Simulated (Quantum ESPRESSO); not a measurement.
# Y4Pb3 (Pm-3m) in Quantum ESPRESSO: single point with PBEsol

Aim: the single point of Y4Pb3 with PBEsol.

Program: Quantum ESPRESSO 7.5. These are calculated values, not measurements. Logs are shortened: lines on timing, memory, paths and dates and some standing lists are left out, and cuts for length are marked.

### 1 The structure

It takes space group Pm-3m (No. 221, cubic). Conventional cell: a = 5.339 Å, b = 5.339 Å, c = 5.339 Å, α = 90.00°, β = 90.00°, γ = 90.00°. Around Y (site symmetry m-3m) lie 6 Pb at 2.67 Å. Y (site symmetry 4/mmm) is surrounded by 4 Pb at 2.67 Å. Pb (site symmetry 4/mmm) is surrounded by 6 Y at 2.67 Å.

The cell was built by a generator and needn't be a form met in nature.

### 2 Single point, PBEsol

run.py

```python
import numpy as np
from ase.calculators.espresso import Espresso, EspressoProfile
from ase.io import read

atoms = read('POSCAR')

input_data = {
    'control': {'calculation': 'scf', 'prefix': 'pwscf', 'outdir': './tmp', 'tprnfor': True, 'tstress': True, 'disk_io': 'nowf'},
    'system': {'ecutwfc': 65.0, 'nbnd': 56, 'input_dft': 'pbesol', 'occupations': 'smearing', 'smearing': 'mv', 'degauss': 0.00367493},
    'electrons': {'conv_thr': 1.4e-09, 'electron_maxstep': 120, 'mixing_beta': 0.5},
}
pseudopotentials = {'Y': '39_Y_11_2.1_2.4_pbe_n_v1.0.upf', 'Pb': '82_Pb_14_3.0_3.1_pbe_n_v1.0.upf'}
profile = EspressoProfile(command='pw.x', pseudo_dir='pseudo')
dft = Espresso(profile=profile, input_data=input_data, pseudopotentials=pseudopotentials, kpts=(5, 5, 5), koffset=(0, 0, 0))
atoms.calc = dft

print(f'energy {atoms.get_potential_energy():.8f} eV')
print('forces (eV/A)')
print(np.round(atoms.get_forces(), 6))
print('stress (eV/A^3, Voigt)')
print(np.round(atoms.get_stress(), 8))
print(f'Fermi level {dft.get_fermi_level():.4f} eV')
```

POSCAR

```
Y4Pb3
1.0
    5.3388190400      0.0000000000      0.0000000000
    0.0000000000      5.3388190400      0.0000000000
    0.0000000000      0.0000000000      5.3388190400
Y Pb
4 3
Direct
    0.5000000000      0.5000000000      0.5000000000
    0.5000000000      0.0000000000      0.0000000000
    0.0000000000      0.5000000000      0.0000000000
    0.0000000000      0.0000000000      0.5000000000
    0.5000000000      0.5000000000      0.0000000000
    0.0000000000      0.5000000000      0.5000000000
    0.5000000000      0.0000000000      0.5000000000
```

Potentials or basis: SPMS 1.0 PBE.

Launch:

```sh
$ OMP_NUM_THREADS=1 python run.py
```

Log:

```text
energy -9586.72417920 eV
forces (eV/A)
[[0. 0. 0.]
 [0. 0. 0.]
 [0. 0. 0.]
 [0. 0. 0.]
 [0. 0. 0.]
 [0. 0. 0.]
 [0. 0. 0.]]
stress (eV/A^3, Voigt)
[-0.31000766 -0.31000766 -0.31000766 -0.         -0.         -0.        ]
Fermi level 16.2991 eV
```

espresso.pwi:

```text
&CONTROL
   calculation      = 'scf'
   tstress          = .true.
   tprnfor          = .true.
   outdir           = './tmp'
   prefix           = 'pwscf'
   disk_io          = 'nowf'
   pseudo_dir       = 'pseudo'
/
&SYSTEM
   nbnd             = 56
   ecutwfc          = 65.0
   occupations      = 'smearing'
   degauss          = 0.00367493
   smearing         = 'mv'
   input_dft        = 'pbesol'
   ntyp             = 2
   nat              = 7
   ibrav            = 0
/
&ELECTRONS
   electron_maxstep = 120
   conv_thr         = 1.4e-09
   mixing_beta      = 0.5
/
&IONS
/
&CELL
/
&FCP
/
&RISM
/
ATOMIC_SPECIES
Y 88.90584 39_Y_11_2.1_2.4_pbe_n_v1.0.upf
Pb 207.2 82_Pb_14_3.0_3.1_pbe_n_v1.0.upf

K_POINTS automatic
5 5 5  0 0 0

CELL_PARAMETERS angstrom
5.33881904000000 0.00000000000000 0.00000000000000
0.00000000000000 5.33881904000000 0.00000000000000
0.00000000000000 0.00000000000000 5.33881904000000

ATOMIC_POSITIONS angstrom
Y 2.6694095200 2.6694095200 2.6694095200  
Y 2.6694095200 0.0000000000 0.0000000000  
Y 0.0000000000 2.6694095200 0.0000000000  
Y 0.0000000000 0.0000000000 2.6694095200  
Pb 2.6694095200 2.6694095200 0.0000000000  
Pb 0.0000000000 2.6694095200 2.6694095200  
Pb 2.6694095200 0.0000000000 2.6694095200
```

espresso.pwo:

```text
This program is part of the open-source Quantum ESPRESSO suite
     for quantum simulation of materials; please cite
         "P. Giannozzi et al., J. Phys.:Condens. Matter 21 395502 (2009);
         "P. Giannozzi et al., J. Phys.:Condens. Matter 29 465901 (2017);
         "P. Giannozzi et al., J. Chem. Phys. 152 154105 (2020);
     in publications or presentations arising from this work. More details at

Warning: card &CELL ignored
Warning: card &FCP ignored
Warning: card &RISM ignored

     IMPORTANT: XC functional enforced from input :
     Exchange-correlation= PBESOL
                           (   1   4  10   8   0   0   0)
     Any further DFT definition will be discarded
     Please, verify this is what you really want

     Message from routine setup:
     using ibrav=0 with symmetry is DISCOURAGED, use correct ibrav instead

     G-vector sticks info
     --------------------
     sticks:   dense  smooth     PW     G-vecs:    dense   smooth      PW
     Sum        2093    2093    593                72743    72743   10779

     Using Slab Decomposition

     bravais-lattice index     =            0
     lattice parameter (alat)  =      10.0889  a.u.
     unit-cell volume          =    1026.9096 (a.u.)^3
     number of atoms/cell      =            7
     number of atomic types    =            2
     number of electrons       =        86.00
     number of Kohn-Sham states=           56
     kinetic-energy cutoff     =      65.0000  Ry
     charge density cutoff     =     260.0000  Ry
     scf convergence threshold =      1.4E-09
     mixing beta               =       0.5000
     number of iterations used =            8  plain     mixing
     Exchange-correlation= PBESOL
                           (   1   4  10   8   0   0   0)

     celldm(1)=  10.088906  celldm(2)=   0.000000  celldm(3)=   0.000000
[... 64 lines left out ...]
        k(   10) = (   0.4000000   0.4000000   0.4000000), wk =   0.1280000

     Dense  grid:    72743 G-vectors     FFT dimensions: (  54,  54,  54)

     Initial potential from superposition of free atoms

     starting charge      85.9757, renormalised to      86.0000
     Starting wfcs are   67 randomized atomic wfcs

     Self-consistent Calculation

     iteration #  1     ecut=    65.00 Ry     beta= 0.50
     Davidson diagonalization with overlap
     ethr =  1.00E-02,  avg # of iterations =  2.3

     Threshold (ethr) on eigenvalues was too large:
     Diagonalizing with lowered threshold

     Davidson diagonalization with overlap
     ethr =  6.78E-04,  avg # of iterations =  1.9

     total energy              =    -704.38316204 Ry
     estimated scf accuracy    <       0.59871461 Ry
[... 64 lines left out ...]
     iteration # 11     ecut=    65.00 Ry     beta= 0.50
     Davidson diagonalization with overlap
     ethr =  8.93E-12,  avg # of iterations =  4.6

     End of self-consistent calculation

          k = 0.0000 0.0000 0.0000 (  9045 PWs)   bands (ev):

   -25.5480 -25.5061 -25.5061 -24.8062  -6.0297  -6.0297  -6.0297  -5.8781
    -5.8781  -5.8781  -5.5937  -5.5937  -5.5937  -5.2324  -5.2324  -5.2324
    -1.1825  -1.1825  -1.1290  -1.0807  -1.0807  -1.0294  -0.9718  -0.9718
    -0.9718  -0.8175  -0.8175  -0.8175  -0.6426  -0.6426  -0.6426   5.2637
     6.8013   6.8013  14.4900  14.6148  14.6148  14.6148  15.7042  15.7042
    15.7042  17.9114  17.9114  17.9114  18.0150  18.0150  18.0150  19.2701
    19.2701  19.2701  19.9261  19.9261  20.9521  21.3002  21.3002  21.3554
[... 83 lines left out ...]
   -25.5140 -25.5101 -25.5101 -24.7939  -6.2808  -6.2808  -6.2761  -6.0790
    -6.0790  -6.0748  -5.9106  -5.5657  -5.5640  -5.5640  -5.5558  -5.5558
    -0.7588  -0.7588  -0.7546  -0.7491  -0.7491  -0.7414  -0.7241  -0.7150
    -0.7150  -0.5610  -0.5610  -0.5589  -0.4994  -0.4994  -0.4950   8.0542
     8.3808   8.3808  11.6437  12.1817  12.1817  12.3318  14.6466  14.6466
    14.8364  14.8903  14.8903  16.5635  17.0339  17.3405  17.3405  19.7624
    19.7624  20.0463  20.0463  20.2725  20.3968  20.4457  20.4457  21.1047

     the Fermi energy is    16.2991 ev

!    total energy              =    -704.61129258 Ry
     estimated scf accuracy    <          5.3E-10 Ry
     smearing contrib. (-TS)   =      -0.00017283 Ry
     internal energy E=F+TS    =    -704.61111975 Ry

     The total energy is F=E-TS. E is the sum of the following terms:
     one-electron contribution =    -100.38069190 Ry
     hartree contribution      =     108.11180418 Ry
     xc contribution           =    -159.32263097 Ry
     ewald contribution        =    -553.01960105 Ry

     convergence has been achieved in  11 iterations

     Forces acting on atoms (cartesian axes, Ry/au):

     atom    1 type  1   force =     0.00000000    0.00000000    0.00000000
     atom    2 type  1   force =     0.00000000    0.00000000    0.00000000
     atom    3 type  1   force =     0.00000000    0.00000000    0.00000000
     atom    4 type  1   force =     0.00000000    0.00000000    0.00000000
     atom    5 type  2   force =     0.00000000    0.00000000    0.00000000
     atom    6 type  2   force =     0.00000000    0.00000000    0.00000000
     atom    7 type  2   force =     0.00000000    0.00000000    0.00000000

     Total force =     0.000000     Total SCF correction =     0.000000

     Computing stress (Cartesian axis) and pressure

          total   stress  (Ry/bohr**3)                   (kbar)     P=      496.69
   0.00337641   0.00000000   0.00000000          496.69        0.00        0.00
   0.00000000   0.00337641   0.00000000            0.00      496.69        0.00
   0.00000000   0.00000000   0.00337641            0.00        0.00      496.69

=------------------------------------------------------------------------------=
   JOB DONE.
=------------------------------------------------------------------------------=
```

Run time: 44 s. Hardware: 1 thread of AMD EPYC 9R45 (Zen 5), shared host; peak memory 0.21 GiB.

What came out:

| Property | Result |
| --- | --- |
| Free energy | -9586.7250 eV |
| Pressure | 49.7 GPa |
| Band gap on the k mesh | none (metal or under the smearing width) |

Levels at points of the mesh, in eV from the Fermi level:
| k point | band 41 | band 42 | band 43 | band 44 | band 45 | band 46 |
| --- | --- | --- | --- | --- | --- | --- |
| (0.00, 0.00, 0.00) | -0.59 | 1.61 | 1.61 | 1.61 | 1.72 | 1.72 |

Caveat: the potentials were made for another functional, which shifts forces and pressure; the pressure on the cell as given is tens of GPa. Spin-orbit coupling is left out, which matters for the levels of Pb.

### 3 The reference run

An earlier run on the cell as given: functional PBE; potentials or basis SSSP 1.3 efficiency PBE; cutoff 748 eV; density cutoff 5987 eV; k mesh 5 × 5 × 5; occupations fermi-dirac, width 0.05 eV; no spin polarisation.

* Pressure: 54.9 GPa
* Band gap on the k mesh: none (metal or under the smearing width)
